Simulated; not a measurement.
# Sn2GeTe3: one candidate of a structure search, part 3 of 3

Where does this trial cell of Sn2GeTe3 go when cell and atoms are let free?

DFT PBE, scalar-relativistic, plane waves, PAW. Earlier steps stand in the parts before.

### 5 Full relaxation

The end of the coarse run is made exact in the group found at a tolerance of 0.06 Å and reduced to its primitive cell.

input.yaml reads:

```yaml
crystal:
  lattice:
    - [5.7112730402, 0.0, 0.0]
    - [-2.8556365201, 4.9461075407, 0.0]
    - [0.0, 0.0, 6.2463554956]
  atoms:
    - { symbol: Sn, position: [0.3333333333, 0.6666666667, 0.0] }
    - { symbol: Sn, position: [0.6666666667, 0.3333333333, 0.0] }
    - { symbol: Ge, position: [0.0, 0.0, 0.5] }
    - { symbol: Te, position: [0.0, 0.0, 0.0] }
    - { symbol: Te, position: [0.3333333333, 0.6666666667, 0.5] }
    - { symbol: Te, position: [0.6666666667, 0.3333333333, 0.5] }
basis:
  ecutwfc: 420
kpoints:
  mp_grid: { grid: [12, 12, 6] }
hamiltonian:
  xc: pbe
scf:
  occupations: { method: gaussian, width: 0.1 }
output:
  forces: true
  stress: true
  eigenvalues: true
relax:
  adjacent_minimum: "off"
  f_tol: 0.01
  max_steps: 80
  cell: { stress_tol: 0.05 }
```

Run with:

```bash
> dft run input.yaml --threads 1 --pin off --max-ram 2560MiB --backend cpu --events-out ev --progress --plain --runs-dir out
```

The program printed:

```text
Warning: RAYON_NUM_THREADS=1 ignored (pool sized by the plan → 1); use --threads N
Engine: dft, x86_64-unknown-linux-gnu
Pseudopotentials: kind: paw
Pseudopotential: Sn, paw, valence charge 14, recommended cutoff 420 eV (normal), Sn.paw
Pseudopotential: Ge, paw, valence charge 14, recommended cutoff 420 eV (normal), Ge.paw
Pseudopotential: Te, paw, valence charge 16, recommended cutoff 420 eV (normal), Te.paw
Functional definition: PBE
  parameter kappa = 0.804
  parameter beta = 0.06672455060314922
  exchange = pbe_x(kappa = kappa, mu = beta*pi^2/3)
  correlation = pbe_c(beta = beta)
Crystal: 6 atoms, lattice volume = 176.451 Å³
Basis set: ecut = 420 eV, 3489 PW (Γ), exchange–correlation on 80×80×90 points (8 copies of the dense FFT grid, shifted against one another)
Bands: 54, of which v1, the nominal top of the filled ones, is band 45 counted from 1 (44 counted from 0)
Symmetry: 24 space group operations
Space group: P6/mmm (ITA 191), of the structure as read, at distance tolerance 5.6e-5 Å
k-points: 76 of 864
Non-local potential: Sn, projectors of the file, l = 0: 2, l = 1: 2, l = 2: 2, l = 3: 2
Non-local potential: Ge, projectors of the file, l = 0: 2, l = 1: 2, l = 2: 3, l = 3: 1
Non-local potential: Te, projectors of the file, l = 0: 2, l = 1: 2, l = 2: 2, l = 3: 2
PAW form: soft (Blöchl's): semilocal exchange-correlation on the pseudo side does not see the compensation charge
PAW one-centre angular grid: Sn, 590 points (default); XC on 64 Gauss nodes
PAW one-centre angular grid: Ge, 590 points (default); XC on 64 Gauss nodes
PAW one-centre angular grid: Te, 590 points (default); XC on 64 Gauss nodes
Initial density: superposition of atomic densities (neutral atoms: chi_scale 0, normalization atom), corrected by the library's trained network
Initial wavefunctions: pseudopotential atomic-orbital guess
Functional: x = pbe(κ = 0.804, μ = 0.2195149727645171), c = pbe(β = 0.06672455060314922)
SCF iter   1: F=—  HF=-37282.990254 eV  |F-HF|=—  |Δ(HF+E_count)|=         —  Δρ=1.83e-3  dr2=2.53e-2  ethr=1.77e-3  ⟨swp⟩=7.7  Hψ=16320  notcnv=0  defer=10
preconditioner: auto → Kerker (q_TF=auto, 2.439 Å⁻¹)  [metal: Δε(μ)=0.025 eV  Ē_g=7.712 eV  σ=0.100 eV  W_gap=0.14  n_scr=52 (ndim 8)  ℏωp=15.3 eV  f_vac=0.000  D(μ)=2.43/eV (n_scr^D=8)]
SCF iter   2: F=—  HF=-37282.984090 eV  |F-HF|=—  |Δ(HF+E_count)|=   6.16e-3  Δρ=1.11e-3  dr2=8.74e-3  ethr=2.81e-5  ⟨swp⟩=2.0  Hψ=5610  notcnv=0  defer=15
SCF iter   3: F=—  HF=-37282.982828 eV  |F-HF|=—  |Δ(HF+E_count)|=   1.26e-3  Δρ=3.64e-4  dr2=3.66e-4  ethr=9.71e-6  ⟨swp⟩=2.1  Hψ=4559  notcnv=0  defer=15
SCF iter   4: F=—  HF=-37282.982703 eV  |F-HF|=—  |Δ(HF+E_count)|=   1.25e-4  Δρ=1.73e-4  dr2=6.00e-5  ethr=4.07e-7  ⟨swp⟩=2.0  Hψ=6150  notcnv=0  defer=15
SCF iter   5: F=—  HF=-37282.982703 eV  |F-HF|=—  |Δ(HF+E_count)|=   3.48e-7  Δρ=5.88e-5  dr2=5.92e-6  ethr=6.67e-8  ⟨swp⟩=2.8  Hψ=7356  notcnv=0  defer=15
SCF iter   6: F=—  HF=-37282.982700 eV  |F-HF|=—  |Δ(HF+E_count)|=   2.58e-6  Δρ=2.84e-5  dr2=1.31e-6  ethr=6.58e-9  ⟨swp⟩=2.0  Hψ=6993  notcnv=0  defer=15
SCF iter   7: F=—  HF=-37282.982700 eV  |F-HF|=—  |Δ(HF+E_count)|=   5.40e-7  Δρ=6.81e-6  dr2=1.05e-7  ethr=1.46e-9  ⟨swp⟩=2.0  Hψ=7017  notcnv=0  defer=15
SCF iter   8: F=-37282.982700 eV  HF=-37282.982700 eV  |F-HF|=5.86e-9  |Δ(HF+E_count)|=   3.16e-8  Δρ=2.58e-6  dr2=1.36e-8  ethr=1.11e-10  ⟨swp⟩=9.8  Hψ=16484  notcnv=0
SCF 1 converged in 8 iterations: F = -37282.982700 eV  dr2 = 1.36e-8
relax step   1: F+E_penalty+E_count = -37282.98269990 eV  Δ(F+E_penalty+E_count) = +0.000e0 eV  max|allowed force component| = 1.187e-16 eV/Å  Δτ_max = 0.0000 Å  P = +0.213 GPa  Ω = 176.451 Å³  (8 SCF iters, dr2 threshold 1.00e-7 eV, accepted)
Crystal: 6 atoms, lattice volume = 177.263 Å³
Initial density: handed on by an earlier stage of this run
Initial wavefunctions: those handed on with the density
iter 1 solved again at ethr=1.70e-6 eV; its pass at ethr=3.10e-3 eV (dr2=1.53e-3 eV) is discarded
SCF iter   1: F=—  HF=-37282.992161 eV  |F-HF|=—  |Δ(HF+E_count)|=         —  Δρ=6.96e-4  dr2=1.35e-3  ethr=1.70e-6  ⟨swp⟩=2.6  Hψ=22171  notcnv=0
preconditioner: auto → Kerker (q_TF=auto, 2.437 Å⁻¹)  [metal: Δε(μ)=0.019 eV  Ē_g=7.700 eV  σ=0.100 eV  W_gap=0.11  n_scr=52 (ndim 8)  ℏωp=15.3 eV  f_vac=0.000  D(μ)=2.48/eV (n_scr^D=8)]
SCF iter   2: F=—  HF=-37282.991968 eV  |F-HF|=—  |Δ(HF+E_count)|=   1.94e-4  Δρ=4.57e-4  dr2=6.00e-4  ethr=1.50e-6  ⟨swp⟩=1.0  Hψ=4104  notcnv=0
SCF iter   3: F=—  HF=-37282.991806 eV  |F-HF|=—  |Δ(HF+E_count)|=   1.62e-4  Δρ=5.91e-5  dr2=9.74e-6  ethr=6.66e-7  ⟨swp⟩=2.0  Hψ=5134  notcnv=0
SCF iter   4: F=—  HF=-37282.991807 eV  |F-HF|=—  |Δ(HF+E_count)|=   1.07e-6  Δρ=2.21e-5  dr2=1.14e-6  ethr=1.08e-8  ⟨swp⟩=2.0  Hψ=6407  notcnv=0
SCF iter   5: F=-37282.991807 eV  HF=-37282.991807 eV  |F-HF|=1.10e-7  |Δ(HF+E_count)|=   6.85e-8  Δρ=9.14e-6  dr2=1.78e-7  ethr=6.67e-10  ⟨swp⟩=7.2  Hψ=17037  notcnv=0
SCF 2 converged in 5 iterations: F = -37282.991807 eV  dr2 = 1.78e-7
relax step   2: F+E_penalty+E_count = -37282.99180667 eV  Δ(F+E_penalty+E_count) = -9.107e-3 eV  max|allowed force component| = 1.187e-16 eV/Å  Δτ_max = 0.0000 Å  P = -0.047 GPa  Ω = 177.263 Å³  energy of the carried Pulay correction = -1.357e-4 eV  (5 SCF iters, dr2 threshold 6.00e-7 eV, accepted)
Crystal: 6 atoms, lattice volume = 177.134 Å³
iter 1 solved again at ethr=7.08e-8 eV; its pass at ethr=3.10e-3 eV (dr2=6.38e-5 eV) is discarded
SCF iter   1: F=—  HF=-37282.992587 eV  |F-HF|=—  |Δ(HF+E_count)|=         —  Δρ=1.50e-4  dr2=5.34e-5  ethr=7.08e-8  ⟨swp⟩=3.0  Hψ=19569  notcnv=0
preconditioner: auto → Kerker (q_TF=auto, 2.437 Å⁻¹)  [metal: Δε(μ)=0.016 eV  Ē_g=7.698 eV  σ=0.100 eV  W_gap=0.09  n_scr=52 (ndim 8)  ℏωp=15.3 eV  f_vac=0.000  D(μ)=2.53/eV (n_scr^D=8)]
SCF iter   2: F=—  HF=-37282.992562 eV  |F-HF|=—  |Δ(HF+E_count)|=   2.45e-5  Δρ=9.66e-5  dr2=2.29e-5  ethr=5.94e-8  ⟨swp⟩=1.0  Hψ=4104  notcnv=0
SCF iter   3: F=—  HF=-37282.992556 eV  |F-HF|=—  |Δ(HF+E_count)|=   5.94e-6  Δρ=1.49e-5  dr2=5.62e-7  ethr=2.54e-8  ⟨swp⟩=2.0  Hψ=5062  notcnv=0
SCF iter   4: F=-37282.992556 eV  HF=-37282.992556 eV  |F-HF|=5.84e-8  |Δ(HF+E_count)|=   2.20e-7  Δρ=7.46e-6  dr2=1.38e-7  ethr=2.08e-10  ⟨swp⟩=7.4  Hψ=17252  notcnv=0
SCF 3 converged in 4 iterations: F = -37282.992556 eV  dr2 = 1.38e-7
relax step   3: F+E_penalty+E_count = -37282.99255586 eV  Δ(F+E_penalty+E_count) = -7.492e-4 eV  max|allowed force component| = 9.252e-17 eV/Å  Δτ_max = 0.0000 Å  P = -0.009 GPa  Ω = 177.134 Å³  energy of the carried Pulay correction = -1.144e-4 eV  (4 SCF iters, dr2 threshold 1.88e-7 eV, accepted)
Initial wavefunctions: pseudopotential atomic-orbital guess (no wavefunctions were taken with the density)
iter 1 solved again at ethr=1.20e-7 eV; its pass at ethr=3.10e-3 eV (dr2=1.08e-4 eV) is discarded
SCF iter   1: F=—  HF=-37282.991061 eV  |F-HF|=—  |Δ(HF+E_count)|=         —  Δρ=2.88e-4  dr2=3.30e-6  ethr=1.20e-7  ⟨swp⟩=3.9  Hψ=27102  notcnv=0
preconditioner: auto → Kerker (q_TF=auto, 2.437 Å⁻¹)  [metal: Δε(μ)=0.016 eV  Ē_g=7.698 eV  σ=0.100 eV  W_gap=0.09  n_scr=52 (ndim 8)  ℏωp=15.3 eV  f_vac=0.000  D(μ)=2.52/eV (n_scr^D=8)]
SCF iter   2: F=—  HF=-37282.992254 eV  |F-HF|=—  |Δ(HF+E_count)|=   1.19e-3  Δρ=1.46e-4  dr2=8.55e-7  ethr=3.67e-9  ⟨swp⟩=2.0  Hψ=4814  notcnv=0
SCF iter   3: F=—  HF=-37282.992661 eV  |F-HF|=—  |Δ(HF+E_count)|=   4.07e-4  Δρ=2.78e-6  dr2=1.07e-8  ethr=9.50e-10  ⟨swp⟩=2.0  Hψ=4743  notcnv=0
SCF iter   4: F=—  HF=-37282.992661 eV  |F-HF|=—  |Δ(HF+E_count)|=   5.36e-8  Δρ=1.36e-6  dr2=4.59e-9  ethr=1.19e-11  ⟨swp⟩=2.1  Hψ=6348  notcnv=0
SCF iter   5: F=—  HF=-37282.992661 eV  |F-HF|=—  |Δ(HF+E_count)|=   6.70e-9  Δρ=5.89e-7  dr2=9.03e-10  ethr=5.10e-12  ⟨swp⟩=2.1  Hψ=6282  notcnv=0
SCF iter   6: F=-37282.992661 eV  HF=-37282.992661 eV  |F-HF|=7.28e-12  |Δ(HF+E_count)|=   1.01e-9  Δρ=7.00e-8  dr2=9.29e-12  ethr=1.00e-12  ⟨swp⟩=4.8  Hψ=19173  notcnv=0
SCF 4 converged in 6 iterations: F = -37282.992661 eV  dr2 = 9.29e-12
relax step   4: F+E_penalty+E_count = -37282.99266135 eV  Δ(F+E_penalty+E_count) = -1.055e-4 eV  max|allowed force component| = 9.271e-17 eV/Å  Δτ_max = 0.0000 Å  P = -0.009 GPa  Ω = 177.134 Å³  stress off target by 1.22e-2 GPa  SCF on the basis re-selected at this cell (its energy is not comparable with the rows above)  (6 SCF iters)
basis re-selected at this cell: Δ(F+E_penalty+E_count) = -1.055e-4 eV, ΔP = -0.000 GPa vs the last step (what re-selecting the basis moved, of the pressure what is left beyond the Pulay correction that the steps carried, after the strain that the cell walked since its last selection, with what the two solves' SCF thresholds leave and, on support functions, any second-order correction that the steps lacked; it is no measure of the basis error at this ecutwfc). This SCF's stress stands 1.22e-2 GPa from its target on what of the cell is left free (relax.cell.stress_tol is 5.00e-2 GPa) and its largest allowed force component is 9.27e-17 eV/Å (relax.f_tol is 1.00e-2 eV/Å): within both
SCF converged after 6 iterations
Free energy (F): -37282.992661 eV
Harris-Foulkes:  -37282.992661 eV  (|F-HF|=7.28e-12)
Internal energy: -37282.980039 eV  (E = F + TS)
E sigma→0 (E₀):  -37282.986350 eV
Entropy (-TS):   -0.012622 eV (-2.104 meV/atom)
Fermi energy:    9.569446 eV
--- Per-component energies (eV) ---
  E_band       = -1088.928246
  E_kinetic    = 1018.954108
  E_local      = -7625.005153  (includes V_loc(G=0)·N_el)
  E_nonlocal   = -583.942658
  E_hartree    = 4406.118901
  E_xc         = -1212.824432
  E_vxc        = -567.255597  (∫ρ·V_xc dr)
  E_paw        = -24268.290259  (= ΣΔE_a)
  E_vpaw       = -2143.916426  (= ΣTr[D̂ρ^β])
  E_aug_tail   = -0.000225  (compensation charges beyond the density's cutoff)
  E_ewald      = -9017.990322
  E_smearing   = -0.012622  (= −TS)
  E_closure    = 0.000000  (closes the sum)
  Σ components = -37282.992661   (vs F -37282.992661, Δ=0.00e0)
--- Forces (eV/Å), atoms counted from 1 ---
  atom   1  Sn     0.00000000    -0.00000000    -0.00000000
  atom   2  Sn    -0.00000000     0.00000000     0.00000000
  atom   3  Ge     0.00000000     0.00000000     0.00000000
  atom   4  Te     0.00000000     0.00000000     0.00000000
  atom   5  Te     0.00000000    -0.00000000     0.00000000
  atom   6  Te     0.00000000     0.00000000     0.00000000
  max |Σ_I F_I| component: 4.63e-18 eV/Å
--- Stress (GPa, compression-positive) ---
       -0.007816       0.000000       0.000000
        0.000000      -0.007816       0.000000
        0.000000       0.000000      -0.012239
  P = ⅓ Tr σ = -0.0093 GPa (-0.093 kbar)
--- Band table (eV; the first three rows and the last of 76) ---
  k-point 0: bands = ["-27.5788", "-27.5788", "-27.5523", "-27.5523", "-27.5448", "-27.4011", "-27.4011", "-27.3866", "-27.3866", "-27.3828", "-27.3808", "-27.3808", "-27.3738", "-27.3738", "-27.3669", "-15.5256", "-15.5179", "-15.5179", "-15.5025", "-15.5025", "-12.1110", "-12.0716", "-12.0716", "-12.0702", "-12.0702", "-12.0394", "-12.0341", "-12.0341", "-12.0220", "-12.0220", "-3.2087", "-1.6647", "-0.3781", "1.8644", "3.3648", "4.1326", "5.1299", "5.7017", "5.7017", "5.8483", "5.8483", "6.9054", "6.9495", "7.8296", "7.8296", "8.4327", "8.4327", "12.9995", "13.3606", "13.3606", "13.7107", "13.7107", "13.7331", "13.7331"]
  k-point 1: bands = ["-27.5787", "-27.5787", "-27.5523", "-27.5523", "-27.5448", "-27.4011", "-27.4011", "-27.3866", "-27.3866", "-27.3827", "-27.3808", "-27.3808", "-27.3738", "-27.3738", "-27.3668", "-15.5256", "-15.5180", "-15.5180", "-15.5025", "-15.5025", "-12.1108", "-12.0716", "-12.0716", "-12.0702", "-12.0702", "-12.0393", "-12.0342", "-12.0342", "-12.0220", "-12.0220", "-3.1371", "-1.7707", "-0.3599", "1.7394", "3.0344", "4.6843", "4.7117", "5.7641", "5.7641", "5.9268", "5.9268", "7.4263", "7.6568", "7.6568", "7.7057", "8.2476", "8.2476", "11.8732", "13.3608", "13.3608", "14.1346", "14.1346", "14.1515", "14.1515"]
  k-point 2: bands = ["-27.5788", "-27.5788", "-27.5523", "-27.5523", "-27.5448", "-27.4011", "-27.4011", "-27.3866", "-27.3866", "-27.3826", "-27.3808", "-27.3808", "-27.3738", "-27.3738", "-27.3667", "-15.5256", "-15.5180", "-15.5180", "-15.5025", "-15.5025", "-12.1105", "-12.0716", "-12.0716", "-12.0704", "-12.0704", "-12.0392", "-12.0343", "-12.0343", "-12.0220", "-12.0220", "-2.9449", "-2.0387", "-0.3219", "1.6897", "2.4463", "4.1388", "5.9112", "5.9112", "6.0097", "6.1361", "6.1361", "7.2766", "7.2766", "7.8851", "7.8851", "8.4455", "9.1546", "10.1880", "12.5668", "13.4358", "13.4564", "13.4564", "15.0128", "15.0128"]
  k-point 75: bands = ["-27.5788", "-27.5788", "-27.5523", "-27.5523", "-27.5448", "-27.4089", "-27.3973", "-27.3973", "-27.3814", "-27.3787", "-27.3773", "-27.3773", "-27.3731", "-27.3711", "-27.3711", "-15.5255", "-15.5180", "-15.5180", "-15.5024", "-15.5024", "-12.1159", "-12.0988", "-12.0988", "-12.0749", "-12.0525", "-12.0525", "-12.0301", "-12.0211", "-12.0211", "-11.9770", "-1.7813", "-1.6522", "-1.6522", "0.9198", "1.5671", "1.5671", "6.5351", "7.0394", "7.0394", "7.2182", "7.2182", "8.0996", "8.4555", "9.1651", "9.1651", "9.8257", "10.2577", "10.2577", "10.9211", "11.9995", "11.9995", "12.5160", "12.5160", "14.0073"]
--- Relaxed structure (3 steps of the walk, 3 accepted, 1 SCFs on fresh bases) ---
  F+E_penalty+E_count = -37282.99266135 eV   max|allowed force component| = 9.271e-17 eV/Å   (the final SCF, on the basis selected at the relaxed cell)
  cell:  # Å, volume = 177.1335 Å³
    - [5.746482841298606, -1.3073978243394734e-34, -7.844386946036841e-34]
    - [-2.873241420649303, 4.976600122975973, 1.0915941511921983e-34]
    - [-7.149431945880034e-34, -3.574715972940017e-34, 6.193924341190522]
  atoms:
    - { symbol: Sn, position: [0.3333333333333333, 0.6666666666666666, -3.4312260810574647e-35] }
    - { symbol: Sn, position: [0.6666666666666666, 0.3333333333333333, 4.2769885160139064e-35] }
    - { symbol: Ge, position: [3.047218964092047e-35, 5.6785013516902027e-36, 0.5] }
    - { symbol: Te, position: [3.284759049822664e-35, -8.112144788128836e-37, 3.747048762465249e-37] }
    - { symbol: Te, position: [0.3333333333333333, 0.6666666666666666, 0.5] }
    - { symbol: Te, position: [0.6666666666666666, 0.3333333333333333, 0.5] }
```

It took 4.9 min on 1 thread of Intel Xeon at 2.50GHz (Skylake/Cascade Lake), shared host; peak memory 0.82 GiB.

The steps of the relaxation:

| step | energy from step 1 (eV/cell) | largest force component (eV/Å) | pressure (GPa) | volume (Å³) |
| --- | --- | --- | --- | --- |
| 1 | 0.0000 | 0.0000 | 0.21 | 176.45 |
| 2 | -0.0091 | 0.0000 | -0.05 | 177.26 |
| 3 | -0.0099 | 0.0000 | -0.01 | 177.13 |
| 4 | -0.0100 | 0.0000 | -0.01 | 177.13 |

Step 1 is the start. Step 4 repeats the geometry before it on a plane-wave basis chosen anew for that cell, so its energy need not be comparable with the rows above.

|  | before | after | change |
| --- | --- | --- | --- |
| a (Å) | 5.711 | 5.746 | +0.6 % |
| b (Å) | 5.711 | 5.746 | +0.6 % |
| c (Å) | 6.246 | 6.194 | -0.8 % |
| volume (Å³/atom) | 29.41 | 29.52 | +0.4 % |
| shortest distance (Å) | 3.123 | 3.097 | -0.8 % |
| space group (0.01 Å) | P6/mmm | P6/mmm | same |

Forces and stress were held to the start's 24 operations: a distortion of lower symmetry was not tested.

### 6 Changed: occupations.method tetrahedron, width left out

input.yaml: that of step 5 with these lines changed.

```diff
@@ -2,5 +2,5 @@
   lattice:
-    - [5.7112730402, 0.0, 0.0]
-    - [-2.8556365201, 4.9461075407, 0.0]
-    - [0.0, 0.0, 6.2463554956]
+    - [5.7464828413, 0.0, 0.0]
+    - [-2.8732414206, 4.976600123, 0.0]
+    - [0.0, 0.0, 6.1939243412]
   atoms:
@@ -19,11 +19,6 @@
 scf:
-  occupations: { method: gaussian, width: 0.1 }
+  occupations: { method: tetrahedron }
 output:
   forces: true
+  eigenvalues: true
   stress: true
-  eigenvalues: true
-relax:
-  adjacent_minimum: "off"
-  f_tol: 0.01
-  max_steps: 80
-  cell: { stress_tol: 0.05 }
```

Run with:

```bash
> dft run input.yaml --threads 1 --pin off --max-ram 2560MiB --backend cpu --events-out ev --progress --plain --runs-dir out
```

The program printed (excerpt; [...] marks lines left out):

```text
Warning: output.forces, output.stress, relax.cell or npt_langevin: where a Kohn–Sham band that disperses or a degenerate level is filled in part under the method tetrahedron, the forces or the stress that this run publishes need not agree with its energy (scf.occupations.method in the [...]
Warning: RAYON_NUM_THREADS=1 ignored (pool sized by the plan → 1); use --threads N
[...]
Pseudopotentials: kind: paw
Pseudopotential: Sn, paw, valence charge 14, recommended cutoff 420 eV (normal), Sn.paw
Pseudopotential: Ge, paw, valence charge 14, recommended cutoff 420 eV (normal), Ge.paw
[...]
Fermi energy:    9.574416 eV
[...]
--- Forces (eV/Å), atoms counted from 1 ---
  atom   1  Sn    -0.00000000     0.00000000     0.00000000
  atom   2  Sn     0.00000000     0.00000000     0.00000000
  atom   3  Ge     0.00000000    -0.00000000     0.00000000
  atom   4  Te    -0.00000000    -0.00000000     0.00000000
  atom   5  Te    -0.00000000     0.00000000     0.00000000
  atom   6  Te     0.00000000    -0.00000000     0.00000000
[...]
--- Stress (GPa, compression-positive) ---
       -0.058152      -0.000000       0.000000
       -0.000000      -0.058152       0.000000
        0.000000       0.000000       0.126075
  P = ⅓ Tr σ = 0.0033 GPa (0.033 kbar)
--- Band table (eV; the first three rows and the last of 76) ---
[...]
```

It took 72 s on 1 thread of Intel Xeon at 2.50GHz (Skylake/Cascade Lake), shared host; peak memory 0.78 GiB.

```
    run     ending        energy change  pressure (GPa)  gap (eV)  force (eV/Å)  cycles     time
 step 5  converged                    0             0.0      0.00          0.00       -  4.9 min
variant  converged  +1.3 meV/atom (σ→0)             0.0      0.00          0.00       7     72 s
```

Changing the smearing moves the energy by +1.3 meV/atom (σ→0 values).

### 7 What came out

This closing draws on all 3 parts. Changes of volume or cell count from the first structure of part 1.

```
                              quantity                                                                       value
symmetry at the end (tolerance 0.05 Å)                                                space group P6/mmm (No. 191)
                     conventional cell  a = 5.746 Å, b = 5.746 Å, c = 6.194 Å, α = 90.00°, β = 90.00°, γ = 120.00°
                                volume                                                               29.52 Å³/atom
     energy over the elements, grey Sn                                                               +0.05 eV/atom
                       gap on the mesh                                                                none (metal)
```

What this shows: The space group P6/mmm (No. 191) is kept, and the volume per atom shrinks by 55.4 % from the first guess. The formation energy of this structure is too near zero to say whether it is bound against the elements. No finished test with a distortion of lower symmetry is shown, so the end may be a saddle point. Spin-orbit coupling is left out for Te.
